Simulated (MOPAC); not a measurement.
# CH5FO2Ti (SMILES [CH3][Ti]([OH])([OH])[F]): PM6

What is the vertical ionisation energy of CH5FO2Ti at PM6? 

Program for the calculation: MOPAC 23.2.5.

### Step 1. The structure to begin with

The species is CH5FO2Ti (10 atoms), meant as a singlet with charge 0. As SMILES, `[CH3][Ti]([OH])([OH])[F]`. The shape was relaxed beforehand at PM6. This is one conformer, not always the lowest.

Bond lengths: C1–Ti2 1.960 Å, Ti2–O3 1.796 Å, Ti2–O4 1.796 Å, Ti2–F5 1.832 Å, C1–H6 1.135 Å, C1–H7 1.135 Å, C1–H8 1.086 Å, O3–H9 0.929 Å, O4–H10 0.929 Å. Some angles: C1–Ti2–O3 112.8°, C1–Ti2–O4 112.8°, C1–Ti2–F5 107.4°, O3–Ti2–O4 114.8°, O3–Ti2–F5 104.0°, O4–Ti2–F5 104.0°, Ti2–C1–H6 88.6°, Ti2–C1–H7 88.6°, Ti2–C1–H8 144.6°, Ti2–O3–H9 179.1°.

### Step 2. The harmonic vibrations at PM6

ch5fo2ti.mop reads:

```
PM6 THERMO FORCE AUX(PRECISION=9) THREADS=1
CH5FO2Ti

C -1.336625 1 -0.187311 1 -0.595323 1
Ti 0.371640 1 0.225135 1 0.273121 1
O 0.645324 1 -0.738419 1 1.763317 1
O 1.750425 1 0.240442 1 -0.877068 1
F 0.278190 1 1.953134 1 0.874759 1
H -1.864731 1 0.111483 1 0.364053 1
H -1.178813 1 0.711758 1 -1.270095 1
H -1.903666 1 -0.954294 1 -1.115039 1
H 0.798729 1 -1.227848 1 2.537988 1
H 2.472455 1 0.255184 1 -1.461529 1
```

The run is started by

```console
$ mopac ch5fo2ti.mop
```

ch5fo2ti.out:

```text
MOPAC v23.2.5
PM6 CALCULATION RESULTS
[...]
           Empirical Formula: C H5 O2 Ti F  =    10 atoms
      MOLECULAR POINT GROUP   :   Cs
[...]
 DIPOLE           X         Y         Z       TOTAL
 POINT-CHG.     0.245     1.289     2.900     3.183
 HYBRID        -0.380    -0.225    -0.501     0.668
 SUM           -0.135     1.065     2.399     2.628
          GRADIENT NORM =   0.05339
[...]
         ENERGY IS NOT MEANINGFULL. ZERO POINT ENERGY PRINTED
[...]
 FREQUENCY           -76.12         Ti 2 -- H  6         +22.3% (-99.9%)      1.8%
[...]
 FREQUENCY           133.53         C  1 -- H  8         +13.1% (139.5%)      0.6%
[...]
 FREQUENCY          2466.14         O  3 -- H  9         +49.7% ( 70.5%)    100.0%
[...]
 FREQUENCY          2551.25         C  1 -- H  7         +27.1% ( 71.8%)     97.3%
[...]
 FREQUENCY          2555.56         C  1 -- H  6         +25.8% ( 69.7%)     97.5%
[...]
 FREQUENCY          2729.67         C  1 -- H  8         +96.3% ( 99.1%)    100.0%
[...]
   TEMP. (K)   PARTITION FUNCTION   H.O.F.    ENTHALPY  HEAT CAPACITY ENTROPY
                                   KCAL/MOL   CAL/MOLE    CAL/K/MOL  CAL/K/MOL
 298.00  VIB.     0.1294D+03                  3427.2737    21.5506    21.1642
         ROT.     0.1599D+06                   888.2803     2.9808    26.7917
         INT.     0.2068D+08                  4315.5540    24.5314    47.9559
         TRA.     0.1207D+28                  1480.4672     4.9680    40.1568
         TOT.                     -245.531    5796.0212    29.4994    88.1127
 200.00  VIB.     0.1863D+02                  1594.9509    15.6336    13.7868
         ROT.     0.8790D+05                   596.1613     2.9808    25.6030
[...]
           FORCE CONSTANT IN CARTESIAN COORDINATES (Millidynes/A)
    ATOM   CHEMICAL       X               Y               Z
   NUMBER   SYMBOL  FORCE CONSTANT  FORCE CONSTANT  FORCE CONSTANT
      1       C        5.559062        4.805835        4.236036
      2      Ti        4.398779        5.496596        4.931209
      3       O        1.643626        5.296026        0.817916
      4       O        1.735228        2.774194        3.248146
      5       F        0.449064        0.595354        2.574428
      6       H        0.353014        1.318947        2.703533
      7       H        0.348298        3.548023        0.479173
      8       H        2.785130        0.709496        1.494903
      9       H        0.790508        2.929176        0.290198
     10       H        0.844704        1.438592        1.726586
[...]
 * JOB ENDED NORMALLY *
[...]
```

Wall time 0.16 s (1 thread of Intel Xeon Platinum 8375C at 2.90GHz (Ice Lake), shared host).

### Step 3. The doublet cation: a single-point energy at PM6

input.mop reads:

```
DISP 1SCF CHARGE=1 PM6 AUX(PRECISION=6) T=10M THREADS=1
CH5FO2Ti

C     -1.336625 +1    -0.187311 +1    -0.595323 +1
Ti     0.371640 +1     0.225135 +1     0.273121 +1
O      0.645324 +1    -0.738419 +1     1.763317 +1
O      1.750425 +1     0.240442 +1    -0.877068 +1
F      0.278190 +1     1.953134 +1     0.874759 +1
H     -1.864731 +1     0.111483 +1     0.364053 +1
H     -1.178813 +1     0.711758 +1    -1.270095 +1
H     -1.903666 +1    -0.954294 +1    -1.115039 +1
H      0.798729 +1    -1.227848 +1     2.537988 +1
H      2.472455 +1     0.255184 +1    -1.461529 +1
```

The run is started by

```console
$ mopac input.mop
```

input.out:

```text
MOPAC v23.2.5
PM6 CALCULATION RESULTS
[...]
           Empirical Formula: C H5 O2 Ti F  =    10 atoms
      MOLECULAR POINT GROUP   :   Cs
[...]
     SCF FIELD WAS ACHIEVED
[...]
                              SUM =        -33.06571 KCAL/MOL = FINAL HEAT OF FORMATION
          TOTAL ENERGY            =      -1308.30422 EV
          ELECTRONIC ENERGY       =      -3471.50875 EV
          CORE-CORE REPULSION     =       2163.20452 EV
          COSMO AREA              =        121.61 SQUARE ANGSTROMS
          COSMO VOLUME            =        111.11 CUBIC ANGSTROMS
          IONIZATION POTENTIAL    =         17.601666 EV
          ALPHA SOMO LUMO (EV)    =        -17.609 -6.963
          BETA  SOMO LUMO (EV)    =        -17.602 -8.726
          NO. OF ALPHA ELECTRONS  =         16
          NO. OF BETA  ELECTRONS  =         15
          MOLECULAR WEIGHT        =        115.9477         POINT GROUP:  Cs
[...]
                             CARTESIAN COORDINATES
   1    C       -1.336625000    -0.187311000    -0.595323000
   2   Ti        0.371640000     0.225135000     0.273121000
   3    O        0.645324000    -0.738419000     1.763317000
   4    O        1.750425000     0.240442000    -0.877068000
   5    F        0.278190000     1.953134000     0.874759000
   6    H       -1.864731000     0.111483000     0.364053000
   7    H       -1.178813000     0.711758000    -1.270095000
   8    H       -1.903666000    -0.954294000    -1.115039000
   9    H        0.798729000    -1.227848000     2.537988000
  10    H        2.472455000     0.255184000    -1.461529000
           Empirical Formula: C H5 O2 Ti F  =    10 atoms
[...]
              NET ATOMIC CHARGES AND DIPOLE CONTRIBUTIONS
  ATOM NO.   TYPE          CHARGE      No. of ELECS.   s-Pop       p-Pop       d-Pop
    1          C          -0.374998        4.3750     1.16772     3.20728
    2         Ti           1.209052        2.7909     0.01206     0.66668     2.11220
    3          O          -0.484540        6.4845     1.62735     4.85719
    4          O          -0.484676        6.4847     1.62734     4.85734
    5          F          -0.375768        7.3758     1.93603     5.43974
    6          H           0.252956        0.7470     0.74704
    7          H           0.252931        0.7471     0.74707
    8          H           0.247439        0.7526     0.75256
    9          H           0.378805        0.6212     0.62119
   10          H           0.378799        0.6212     0.62120
 DIPOLE           X         Y         Z       TOTAL
 POINT-CHG.    -3.331    -4.140    -2.932     6.069
 HYBRID        -0.506     0.182    -0.145     0.557
 SUM           -3.837    -3.958    -3.077     6.313
[...]
                    (S**2)  =    0.752386
[...]
 * JOB ENDED NORMALLY *
[...]
```

Wall time 0.04 s (1 thread of Intel Xeon Platinum 8375C at 2.90GHz (Ice Lake), shared host).

### Step 4. Outcome

Level: PM6.

| quantity | value |
| --- | --- |
| run 2, PM6: heat of formation | -245.5 kcal/mol |
| run 2, PM6: lowest harmonic wavenumber | 76i cm⁻¹ (imaginary) |
| run 2, PM6: highest harmonic wavenumber | 2730 cm⁻¹ |
| doublet cation: total energy | -48.07929 Eh |
| doublet cation: HOMO energy (over α and β) | -17.60 eV |
| doublet cation: LUMO energy (over α and β) | -8.73 eV |
| doublet cation: heat of formation | -33.1 kcal/mol |
| doublet cation: ⟨S²⟩ | 0.752 |
| vertical ionisation energy (to the doublet cation) | 9.213 eV |

In words: The vertical ionisation energy comes to 9.21 eV (889 kJ/mol). 1 mode is imaginary (lowest 76i cm⁻¹): a first-order saddle point.
